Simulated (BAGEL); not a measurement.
# BNH3SF (SMILES NB(F)S): HF/3-21G (density fitting with qzvpp-jkfit)

What is the vertical electron affinity of BNH3SF at HF/3-21G (density fitting with qzvpp-jkfit)? 

Program for the calculation: BAGEL 1.2.2.

2 further runs of the same task are left out: 2 set aside as unsound or not needed.

### 1 Starting point

BNH3SF has 7 atoms, charge 0, and is taken as a singlet. SMILES: `NB(F)S`. The shape is that of a GFN2-xTB optimisation. This is one conformer, not always the lowest.

Bond lengths: N1–B2 1.389 Å, B2–F3 1.331 Å, B2–S4 1.812 Å, N1–H5 1.004 Å, N1–H6 1.006 Å, S4–H7 1.327 Å. Angles: N1–B2–F3 118.2°, N1–B2–S4 123.5°, F3–B2–S4 118.2°, B2–N1–H5 125.3°, B2–N1–H6 121.2°, B2–S4–H7 96.6°, H5–N1–H6 113.5°.

### 2 The energy at HF/3-21G (density fitting with qzvpp-jkfit)

Contents of job.json:

```json
{ "bagel" : [

{
  "title" : "molecule",
  "basis" : "3-21g",
  "df_basis" : "qzvpp-jkfit",
  "angstrom" : "true",
  "geometry" : [
    { "atom" : "N", "xyz" : [   -0.158770,    0.722100,    0.592520 ] },
    { "atom" : "B", "xyz" : [    0.223960,   -0.562120,    0.225210 ] },
    { "atom" : "F", "xyz" : [    0.639230,   -1.392210,    1.179430 ] },
    { "atom" : "S", "xyz" : [    0.182100,   -1.169880,   -1.481210 ] },
    { "atom" : "H", "xyz" : [   -0.489480,    1.430730,   -0.036570 ] },
    { "atom" : "H", "xyz" : [   -0.125280,    1.022070,    1.551710 ] },
    { "atom" : "H", "xyz" : [   -0.271750,   -0.050680,   -2.031090 ] }
  ]
},
{
  "title" : "hf"
},
{
  "title" : "print",
  "file" : "orbitals.molden",
  "orbitals" : "true"
}

]}
```

Run with:

```console
$ BAGEL_NUM_THREADS=1 BAGEL job.json > job.out
```

Standard output:

```text
* using 1 threads per process

  ===============================================================
  ===============================================================

  *** Geometry ***

  { "atom" : "N", "xyz" : [     -0.300032,      1.364571,      1.119701 ] },
  { "atom" : "B", "xyz" : [      0.423223,     -1.062253,      0.425585 ] },
  { "atom" : "F", "xyz" : [      1.207970,     -2.630896,      2.228800 ] },
  { "atom" : "S", "xyz" : [      0.344119,     -2.210753,     -2.799081 ] },
  { "atom" : "H", "xyz" : [     -0.924983,      2.703688,     -0.069107 ] },
  { "atom" : "H", "xyz" : [     -0.236745,      1.931432,      2.932307 ] },
  { "atom" : "H", "xyz" : [     -0.513533,     -0.095771,     -3.838204 ] },

  Number of auxiliary basis functions:      411

  Since a DF basis is specified, we compute 2- and 3-index integrals:
    o Being stored without compression. Storage requirement is 0.007 GB

  Number of basis functions:       46
  Number of electrons      :       40

    * METHOD: MOLECULE                             0.06

  *** RHF ***

  === Nuclear Repulsion ===
   147.0208203882

      * DIIS with orbital gradients will be used.

  === RHF iteration (3-21g) ===
      0       -574.90183991          0.02904663           0.01
      1       -575.01283355          0.01442739           0.01
      2       -575.03997879          0.00145141           0.01
      3       -575.04059793          0.00034662           0.01
      4       -575.04063073          0.00010796           0.01
      5       -575.04063405          0.00002451           0.01
      6       -575.04063440          0.00001054           0.01
      7       -575.04063445          0.00000218           0.01
      8       -575.04063445          0.00000078           0.01
      9       -575.04063445          0.00000030           0.01
     10       -575.04063445          0.00000009           0.01
     11       -575.04063445          0.00000003           0.01
     12       -575.04063445          0.00000001           0.01
    * SCF iteration converged.

    * Permanent dipole moment:
           (    0.488702,    -1.552383,    -0.241483) a.u.

    * METHOD: HF                                   0.20

    * METHOD: PRINT                                0.00

  ===============================================================
```

Run time: 0.44 s. Hardware: 1 thread of AMD EPYC 9R45 (Zen 5), shared host.

### 3 The doublet anion at the same level

Contents of input.json:

```json
{ "bagel": [

{
  "title": "molecule",
  "basis": "3-21g",
  "df_basis": "qzvpp-jkfit",
  "angstrom": true,
  "geometry": [
    { "atom": "N", "xyz": [      -0.158770,       0.722100,       0.592520 ] },
    { "atom": "B", "xyz": [       0.223960,      -0.562120,       0.225210 ] },
    { "atom": "F", "xyz": [       0.639230,      -1.392210,       1.179430 ] },
    { "atom": "S", "xyz": [       0.182100,      -1.169880,      -1.481210 ] },
    { "atom": "H", "xyz": [      -0.489480,       1.430730,      -0.036570 ] },
    { "atom": "H", "xyz": [      -0.125280,       1.022070,       1.551710 ] },
    { "atom": "H", "xyz": [      -0.271750,      -0.050680,      -2.031090 ] }
  ]
},

{ "title": "uhf", "charge": -1, "nopen": 1 },

{ "title": "print", "file": "orbitals.molden", "orbitals": true }

]}
```

Run with:

```console
$ BAGEL_NUM_THREADS=1 BAGEL input.json > input.out
```

Standard output:

```text
* using 1 threads per process

  ===============================================================
  ===============================================================

  *** Geometry ***

  { "atom" : "N", "xyz" : [     -0.300032,      1.364571,      1.119701 ] },
  { "atom" : "B", "xyz" : [      0.423223,     -1.062253,      0.425585 ] },
  { "atom" : "F", "xyz" : [      1.207970,     -2.630896,      2.228800 ] },
  { "atom" : "S", "xyz" : [      0.344119,     -2.210753,     -2.799081 ] },
  { "atom" : "H", "xyz" : [     -0.924983,      2.703688,     -0.069107 ] },
  { "atom" : "H", "xyz" : [     -0.236745,      1.931432,      2.932307 ] },
  { "atom" : "H", "xyz" : [     -0.513533,     -0.095771,     -3.838204 ] },

  Number of auxiliary basis functions:      411

  Since a DF basis is specified, we compute 2- and 3-index integrals:
    o Being stored without compression. Storage requirement is 0.007 GB

  Number of basis functions:       46
  Number of electrons      :       40

    * METHOD: MOLECULE                             0.06

  *** Open-shell HF ***

  === Nuclear Repulsion ===
   147.0208203882

      * DIIS with orbital gradients will be used.

  === UHF iteration (3-21g) ===
      0       -574.70455173          0.05857870           0.02
      1       -574.82724294          0.03146267           0.02
      2       -574.85644776          0.01641742           0.02
      3       -574.86815078          0.00184948           0.02
      4       -574.87136040          0.00101734           0.02
      5       -574.87315696          0.00059777           0.02
      6       -574.87389891          0.00018642           0.02
      7       -574.87393325          0.00008161           0.02
      8       -574.87394389          0.00003334           0.02
      9       -574.87394706          0.00001595           0.02
     10       -574.87394780          0.00000768           0.02
     11       -574.87394808          0.00000399           0.02
     12       -574.87394815          0.00000178           0.02
     13       -574.87394816          0.00000075           0.02
     14       -574.87394816          0.00000038           0.02
     15       -574.87394816          0.00000027           0.02
     16       -574.87394816          0.00000014           0.02
     17       -574.87394816          0.00000007           0.02
     18       -574.87394816          0.00000003           0.02
     19       -574.87394816          0.00000002           0.02
     20       -574.87394816          0.00000001           0.02
    * SCF iteration converged.

    * S^2 (UHF) is 0.7533

    * Permanent dipole moment:
           (    0.102390,    -1.267515,    -2.272342) a.u.

    * METHOD: UHF                                  0.48

    * METHOD: PRINT                                0.00

  ===============================================================
```

Run time: 0.72 s. Hardware: 1 thread of AMD EPYC 9R45 (Zen 5), shared host.

### 4 What came out

Level: HF/3-21G (density fitting with qzvpp-jkfit).

| quantity | value |
| --- | --- |
| singlet BNH3SF: total energy | -575.04063 Eh |
| singlet BNH3SF: dipole moment | 4.18 D |
| singlet BNH3SF: HOMO energy | -10.45 eV |
| singlet BNH3SF: LUMO energy | 5.09 eV |
| singlet BNH3SF: HOMO–LUMO gap | 15.54 eV |
| doublet anion: total energy | -574.87395 Eh |
| doublet anion: ⟨S²⟩ | 0.753 |
| vertical electron affinity (to the doublet anion) | -4.536 eV |

In words: The anion lies 4.54 eV (105 kcal/mol) above the neutral: the electron isn't bound at this level, and such a value depends on the basis. Without diffuse functions anions come out too high. Hartree–Fock misses the correlation that binds many anions.
